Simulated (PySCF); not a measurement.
# C5H7NO2: runs on many settings

Which settings matter for C5H7NO2 (`C=CO/C=C\NC=O`), and how do bad ones show?

Programs: PySCF 2.14.0, with density-fitted response routines of our own. Each step states its level of theory. These are calculated values for one molecule in the gas phase, unless marked as measured. Atoms count from 0, in the outputs and in this text.

## 1. The molecule as given

15 atoms, charge 0, multiplicity 1; geometry from: GFN2-xTB.

Bonds of the start (Å): C0–C1 1.32, C1–O2 1.36, O2–C3 1.37, C3–C4 1.33, C4–N5 1.39, N5–C6 1.35, C6–O7 1.20, C0–H8 1.07, C0–H9 1.07, C1–H10 1.09, C3–H11 1.08, C4–H12 1.08, N5–H13 1.01, C6–H14 1.11.

## 2. TDDFT and polarisability: PBE0/pcSseg-1

The job: settings as JSON, then the geometry in Å.

```
{"job": {"kind": "uv", "xc": "PBE0", "basis": "pcSseg-1", "nstates": 25, "ntriplets": 0, "tda": true, "scf": {"conv": 1e-11, "aux": "def2-universal-jkfit"}}, "charge": 0, "multiplicity": 1}
C     -2.175884     1.839672     1.583074
C     -1.919049     0.663099     1.034569
O     -0.732934     0.397188     0.432336
C     -0.546678    -0.841360    -0.111766
C      0.591835    -1.165319    -0.722949
N      1.659913    -0.285604    -0.853197
C      2.816997    -0.612389    -1.476490
O      3.057878    -1.678669    -1.981835
H     -1.450685     2.632542     1.572190
H     -3.120325     2.029327     2.054209
H     -2.640387    -0.148137     1.035767
H     -1.362900    -1.545483    -0.024636
H      0.751881    -2.137731    -1.156092
H      1.530910     0.632573    -0.453301
H      3.535013     0.228281    -1.470755
```

With the program's defaults for keys left out, this is: TDA PBE0/pcSseg-1, vertical, gas phase, core orbitals frozen in the response.

Launch:

```console
$ OMP_NUM_THREADS=1 python probes_run.py task.json out
```

This one command runs all jobs of the session in turn.

The log of the run:

```text
final grid: 127056 points
cycle   1  E = -399.2325242759  dE =  1.491e+00  |g| = 9.208e-01  |ddm| = 3.549e+00
cycle   2  E = -398.6745170615  dE =  5.580e-01  |g| = 1.890e+00  |ddm| = 2.408e+00
cycle   3  E = -399.3910117568  dE = -7.165e-01  |g| = 2.328e-01  |ddm| = 1.875e+00
cycle   4  E = -399.4000860931  dE = -9.074e-03  |g| = 1.107e-01  |ddm| = 2.339e-01
cycle   5  E = -399.4022748283  dE = -2.189e-03  |g| = 2.324e-02  |ddm| = 7.429e-02
cycle   6  E = -399.4023927675  dE = -1.179e-04  |g| = 5.623e-03  |ddm| = 1.937e-02
cycle   7  E = -399.4023989699  dE = -6.202e-06  |g| = 2.514e-03  |ddm| = 5.932e-03
cycle   8  E = -399.4024003164  dE = -1.347e-06  |g| = 8.048e-04  |ddm| = 2.590e-03
cycle   9  E = -399.4024004495  dE = -1.331e-07  |g| = 2.834e-04  |ddm| = 9.207e-04
cycle  10  E = -399.4024004667  dE = -1.716e-08  |g| = 9.159e-05  |ddm| = 2.663e-04
cycle  11  E = -399.4024004684  dE = -1.746e-09  |g| = 3.714e-05  |ddm| = 1.020e-04
cycle  12  E = -399.4024004687  dE = -3.147e-10  |g| = 6.635e-06  |ddm| = 2.712e-05
cycle  13  E = -399.4024004687  dE = -6.821e-12  |g| = 2.149e-06  |ddm| = 7.054e-06
converged SCF energy = -399.4024004687

Static polarisability (au): isotropic 75.263, principal 31.945 66.604 127.240

Singlet excitations
state   eV       nm        f      main configurations
  1   5.5218    224.5   0.00189   H-1->L 0.86
  2   5.5904    221.8   0.81371   H->L 0.88
  3   5.9626    207.9   0.02569   H->L+1 0.82, H-2->L 0.09
  4   6.2647    197.9   0.00500   H->L+2 0.98
  5   6.3873    194.1   0.00708   H->L+3 0.96
  6   7.0603    175.6   0.12400   H-2->L 0.74, H-2->L+1 0.12
  7   7.2770    170.4   0.15168   H->L+4 0.79, H-3->L 0.13
  8   7.3186    169.4   0.00109   H->L+5 0.76, H->L+6 0.13
  9   7.4389    166.7   0.00029   H-1->L+1 0.78, H-1->L 0.12, H-1->L+4 0.10
 10   7.5702    163.8   0.00560   H->L+6 0.74, H->L+5 0.14
 11   7.8228    158.5   0.00389   H->L+7 0.83
 12   7.9755    155.5   0.10418   H-1->L+2 0.86
 13   7.9848    155.3   0.00168   H-1->L+4 0.80, H-1->L+1 0.15
 14   8.0494    154.0   0.00319   H-2->L+3 0.46, H-2->L+2 0.28
 15   8.2011    151.2   0.00329   H-2->L+2 0.55, H-2->L+3 0.35
 16   8.2115    151.0   0.34485   H-2->L+1 0.59, H-3->L 0.17
 17   8.2960    149.5   0.00058   H->L+8 0.83
 18   8.5507    145.0   0.10800   H-1->L+3 0.76
 19   8.6903    142.7   0.01631   H-2->L+4 0.67, H-3->L 0.19
 20   8.7963    141.0   0.00053   H-4->L 0.79, H-4->L+1 0.16
 21   8.9572    138.4   0.00040   H->L+9 0.77, H-2->L+5 0.13
 22   9.0007    137.7   0.00952   H-2->L+5 0.72, H->L+9 0.10
 23   9.1662    135.3   0.00117   H-4->L+1 0.75, H-4->L 0.14
 24   9.1709    135.2   0.00573   H-1->L+5 0.44, H-1->L+7 0.15, H-2->L+4 0.10
 25   9.1898    134.9   0.00171   H->L+10 0.47, H-2->L+6 0.39
```

Run time: 39 s. Hardware: 1 thread of Arm Neoverse N1, shared host; peak memory 0.79 GiB.

Frontier orbitals and where they lie:

```csv
orbital,eV,atoms
HOMO−3,-9.57,"O7 34 %, C4 21 %, N5 16 %"
HOMO−2,-7.86,"C0 34 %, C1 26 %, N5 13 %"
HOMO−1,-7.71,"O7 75 %, H14 9 %, C6 7 %"
HOMO,-6.16,"C4 20 %, C3 20 %, O2 18 %"
LUMO,-0.23,"C6 27 %, C3 23 %, C4 18 %"
LUMO+1,0.44,"C1 40 %, C0 36 %, O2 8 %"
LUMO+2,1.32,"H13 30 %, H14 16 %, H11 12 %"
```

With each of the 25 states as a Gaussian band of 0.4 eV half-width at 1/e, the curve within the window shown has maxima at 222 nm (ε 33,000), 173 nm (ε 11,000), 151 nm (ε 20,000) L/(mol cm). Beyond the last state computed it falls off for lack of states. The curve at chosen wavelengths:

(nm, ε (L/mol/cm)): (131, 308), (136, 1462), (141, 5432), (146, 13770), (150, 19234), (155, 16704), (160, 9468), (165, 7785), (170, 10113), (175, 10170), (179, 7712), (184, 4063), (189, 1935), (194, 1699), (199, 3511), (204, 8304), (208, 14614), (213, 24063), (218, 31482), (223, 33333), (228, 29210), (233, 21657), (237, 15324), (242, 8840), (247, 4544), (252, 2112)

Further results of this job:

```csv
property,computed
dipole moment (D),3.58
polarisability (Å³),11.15
HOMO–LUMO gap (eV),5.93
−ε(HOMO) (eV),6.16
```

## 3. Spin-spin couplings: mPW1PW91/MINI

The job, as its differences from that of step 2:

```diff
@@ -1,2 +1,2 @@
-{"job": {"kind": "uv", "xc": "PBE0", "basis": "pcSseg-1", "nstates": 25, "ntriplets": 0, "tda": true, "scf": {"conv": 1e-11, "aux": "def2-universal-jkfit"}}, "charge": 0, "multiplicity": 1}
+{"job": {"kind": "j", "xc": "mPW1PW91", "basis": "MINI", "scf": {"damp": 0.1}}, "charge": 0, "multiplicity": 1}
 C     -2.175884     1.839672     1.583074
```

Method: mPW1PW91/MINI indirect spin-spin coupling, non-relativistic, gas phase.

The log of the run:

```text
damping 0.10 in the first 6 cycles
final grid: 127056 points
cycle   1  E = -396.5054752595  dE =  1.969e+00  |g| = 6.682e-01  |ddm| = 6.158e+00
cycle   2  E = -396.2555231860  dE =  2.500e-01  |g| = 1.214e+00  |ddm| = 2.623e+00
cycle   3  E = -396.1469548691  dE =  1.086e-01  |g| = 1.180e+00  |ddm| = 3.421e+00
cycle   4  E = -392.9263458070  dE =  3.221e+00  |g| = 2.554e+00  |ddm| = 5.654e+00
cycle   5  E = -389.4456233522  dE =  3.481e+00  |g| = 3.014e+00  |ddm| = 1.093e+01
cycle   6  E = -352.4458997268  dE =  3.700e+01  |g| = 4.470e+00  |ddm| = 2.310e+01
cycle   7  E = -346.7533147007  dE =  5.693e+00  |g| = 5.489e+00  |ddm| = 2.948e+01
cycle   8  E = -383.0556531314  dE = -3.630e+01  |g| = 4.630e+00  |ddm| = 1.802e+01
cycle   9  E = -395.4088304158  dE = -1.235e+01  |g| = 1.710e+00  |ddm| = 1.176e+01
cycle  10  E = -396.1790925809  dE = -7.703e-01  |g| = 9.550e-01  |ddm| = 2.438e+00
cycle  11  E = -396.6053613807  dE = -4.263e-01  |g| = 4.275e-01  |ddm| = 2.107e+00
cycle  12  E = -396.6215311789  dE = -1.617e-02  |g| = 3.349e-01  |ddm| = 7.985e-01
cycle  13  E = -396.6648825890  dE = -4.335e-02  |g| = 9.538e-02  |ddm| = 5.847e-01
cycle  14  E = -396.6675939896  dE = -2.711e-03  |g| = 5.783e-02  |ddm| = 2.124e-01
cycle  15  E = -396.6686986534  dE = -1.105e-03  |g| = 1.625e-02  |ddm| = 9.278e-02
cycle  16  E = -396.6688137704  dE = -1.151e-04  |g| = 4.229e-03  |ddm| = 3.828e-02
cycle  17  E = -396.6688178240  dE = -4.054e-06  |g| = 2.137e-03  |ddm| = 9.647e-03
cycle  18  E = -396.6688193003  dE = -1.476e-06  |g| = 4.207e-04  |ddm| = 3.406e-03
cycle  19  E = -396.6688193631  dE = -6.276e-08  |g| = 6.733e-05  |ddm| = 8.052e-04
cycle  20  E = -396.6688193647  dE = -1.576e-09  |g| = 1.627e-05  |ddm| = 1.357e-04
cycle  21  E = -396.6688193647  dE = -5.025e-11  |g| = 1.220e-05  |ddm| = 4.431e-05
converged SCF energy = -396.6688193647

Indirect spin-spin couplings (Hz)
  i      j    bonds     total        FC       PSO       DSO        SD
  0 C    1 C    1     46.872    54.733    -8.074     0.212         -
  0 C    2 O    2     -5.600    -6.969     1.354     0.015         -
  0 C    3 C    3      2.053     2.174    -0.021    -0.099         -
  0 C    4 C    4      0.995     0.972     0.088    -0.065         -
  0 C    8 H    1     88.068    87.138     0.043     0.887         -
  0 C    9 H    1     93.269    92.456    -0.037     0.850         -
  0 C   10 H    2     -3.240    -1.362    -1.427    -0.451         -
  0 C   11 H    4     -0.319     0.036    -0.048    -0.307         -
  0 C   12 H    5     -0.544    -0.280     0.003    -0.267         -
  1 C    2 O    1     19.981    15.486     4.667    -0.173         -
  1 C    3 C    2     -0.263    -0.114    -0.123    -0.026         -
  1 C    4 C    3      2.135     2.139     0.081    -0.085         -
  1 C    8 H    2     -8.015    -6.128    -1.513    -0.374         -
  1 C    9 H    2     -2.952    -1.049    -1.531    -0.372         -
  1 C   10 H    1     95.291    94.055    -0.028     1.265         -
  1 C   11 H    3      1.786     1.773    -0.130     0.143         -
  1 C   12 H    4      0.185     0.458     0.040    -0.313         -
  1 C   13 H    5     -0.155     0.028    -0.064    -0.119         -
  1 C   14 H    6     -0.160     0.009     0.001    -0.169         -
  2 O    3 C    1     18.849    15.603     3.427    -0.180         -
  2 O    4 C    2     -3.462    -4.574     1.117    -0.005         -
  2 O    5 N    3     -0.018     0.240    -0.303     0.013     0.033
  2 O    6 C    4      0.164     0.140     0.005     0.019         -
  2 O    8 H    3     -0.312    -0.536     0.262    -0.039         -
  2 O    9 H    3     -5.884    -6.458     0.317     0.257         -
  2 O   10 H    2      1.497     0.366     1.019     0.112         -
  2 O   11 H    2      1.094     0.287     0.695     0.112         -
  2 O   12 H    3     -3.061    -3.562     0.266     0.235         -
  2 O   13 H    4     -0.550    -0.131    -0.119    -0.299         -
  3 C    4 C    1     50.222    57.259    -7.333     0.296         -
  3 C    5 N    2      0.085     0.232     0.293    -0.003    -0.436
  3 C    6 C    3      1.477     1.341     0.207    -0.071         -
  3 C    7 O    4     -0.641    -0.724     0.054     0.029         -
  3 C    8 H    4     -0.215     0.087     0.018    -0.321         -
  3 C    9 H    4      0.469     0.762     0.027    -0.321         -
  3 C   10 H    3      1.705     1.627    -0.103     0.182         -
  3 C   11 H    1    101.202    99.862     0.005     1.335         -
  3 C   12 H    2     -1.272     0.215    -1.248    -0.239         -
  3 C   13 H    3      0.498     0.899    -0.473     0.071         -
  3 C   14 H    4     -0.369    -0.113     0.052    -0.308         -
  4 C    5 N    1     -9.915   -11.736     1.861    -0.129     0.089
  4 C    6 C    2     -0.736    -0.615    -0.107    -0.014         -
  4 C    7 O    3     -0.005     0.031    -0.032    -0.005         -
  4 C    8 H    5     -0.537    -0.337    -0.030    -0.170         -
  4 C    9 H    5     -0.561    -0.324     0.009    -0.246         -
  4 C   10 H    4     -0.258    -0.016    -0.007    -0.235         -
  4 C   11 H    2     -0.576     0.903    -1.232    -0.247         -
  4 C   12 H    1     99.818    98.298     0.208     1.312         -
  4 C   13 H    2     -2.538    -1.558    -0.655    -0.325         -
  4 C   14 H    3      3.054     3.552    -0.008    -0.490         -
  5 N    6 C    1     -6.102    -8.579     2.429    -0.135     0.184
  5 N    7 O    2     -2.148     1.026    -4.076    -0.013     0.915
  5 N   11 H    3     -1.491    -1.771     0.120     0.172    -0.013
  5 N   12 H    2      0.375     0.010     0.302     0.043     0.020
  5 N   13 H    1    -41.646   -39.980    -1.056    -0.611     0.001
  5 N   14 H    2     -8.279    -8.798     0.471     0.041     0.007
  6 C    7 O    1     38.306    27.275    11.185    -0.154         -
  6 C   10 H    6     -0.177     0.011     0.004    -0.191         -
  6 C   12 H    3      0.490     0.869    -0.420     0.041         -
  6 C   13 H    2     -0.955     0.180    -0.728    -0.406         -
  6 C   14 H    1    102.418   100.684     0.354     1.380         -
  7 O   11 H    5      0.319     0.215     0.001     0.103         -
  7 O   12 H    4      0.285     0.117     0.331    -0.163         -
  7 O   13 H    3      3.298     0.864     2.035     0.398         -
  7 O   14 H    2      1.920    -1.425     3.042     0.302         -
  8 H    9 H    2     -7.662    -5.418     0.867    -3.112         -
  8 H   10 H    3      5.986     8.909     0.103    -3.026         -
  8 H   11 H    5     -1.240    -0.085     0.192    -1.347         -
  8 H   12 H    6     -0.623     0.173     0.117    -0.913         -
  8 H   13 H    7      0.626     0.009    -0.190     0.807         -
  9 H   10 H    3      2.617     3.420    -0.324    -0.479         -
  9 H   11 H    5     -0.863    -0.148     0.115    -0.831         -
  9 H   12 H    6     -0.459     0.305     0.125    -0.889         -
  9 H   13 H    7     -0.449     0.012     0.051    -0.512         -
  9 H   14 H    8     -0.416     0.017     0.076    -0.508         -
 10 H   11 H    4      1.649    -0.226    -0.420     2.295         -
 10 H   12 H    5     -0.719    -0.092     0.110    -0.737         -
 10 H   13 H    6     -0.809    -0.017     0.151    -0.942         -
 10 H   14 H    7     -0.648    -0.008     0.129    -0.768         -
 11 H   12 H    3      2.210     2.634    -0.294    -0.130         -
 11 H   13 H    4     -1.709    -0.064     0.196    -1.841         -
 11 H   14 H    5     -0.386     0.701     0.229    -1.316         -
 12 H   13 H    3      2.796     5.750     0.449    -3.404         -
 12 H   14 H    4     -1.727    -0.082     0.274    -1.919         -
 13 H   14 H    3     -0.539    -0.478    -0.268     0.206         -
```

It took 13 s on 1 thread of Arm Neoverse N1, shared host; peak memory 0.52 GiB.

This basis has no tight s functions, so the Fermi-contact terms are rough.

A choice of the couplings up to four bonds, sorted by the number of bonds; isotopes 13C, 1H, 15N, 17O:

```csv
pair,bonds,J (Hz),Fermi contact (Hz),dihedral (°)
C6–H14,1,102.4,100.7,–
C3–H11,1,101.2,99.9,–
C4–H12,1,99.8,98.3,–
C1–H10,1,95.3,94.1,–
C0–H9,1,93.3,92.5,–
C0–H8,1,88.1,87.1,–
C3–C4,1,50.2,57.3,–
C0–C1,1,46.9,54.7,–
N5–H13,1,-41.6,-40.0,–
N5–H14,2,-8.3,-8.8,–
C1–H8,2,-8.0,-6.1,–
H8–H9,2,-7.7,-5.4,–
C0–O2,2,-5.6,-7.0,–
O2–C4,2,-3.5,-4.6,–
C0–H10,2,-3.2,-1.4,–
C1–H9,2,-3.0,-1.0,–
C4–H13,2,-2.5,-1.6,–
N5–O7,2,-2.1,1.0,–
H8–H10,3,6.0,8.9,-180
O2–H9,3,-5.9,-6.5,180
O7–H13,3,3.3,0.9,-180
O2–H12,3,-3.1,-3.6,-180
C4–H14,3,3.1,3.6,180
H12–H13,3,2.8,5.8,-180
H9–H10,3,2.6,3.4,0
H11–H12,3,2.2,2.6,0
C1–C4,3,2.1,2.1,180
H12–H14,4,-1.7,-0.1,–
H11–H13,4,-1.7,-0.1,–
H10–H11,4,1.6,-0.2,–
```

The spin-dipole term was solved for some atoms only; pairs without it lack that part.

The response was solved for the nuclei of C, H, N alone, so couplings that need other nuclei can be missing.

Quadrupole couplings from the field gradients of the same density:

```csv
atom,isotope,eQq/h (MHz),η
O2,17O,-14.7,0.26
O7,17O,13.5,0.04
N5,14N,-6.817,0.20
```

(Part 1 of 2 ends here.)
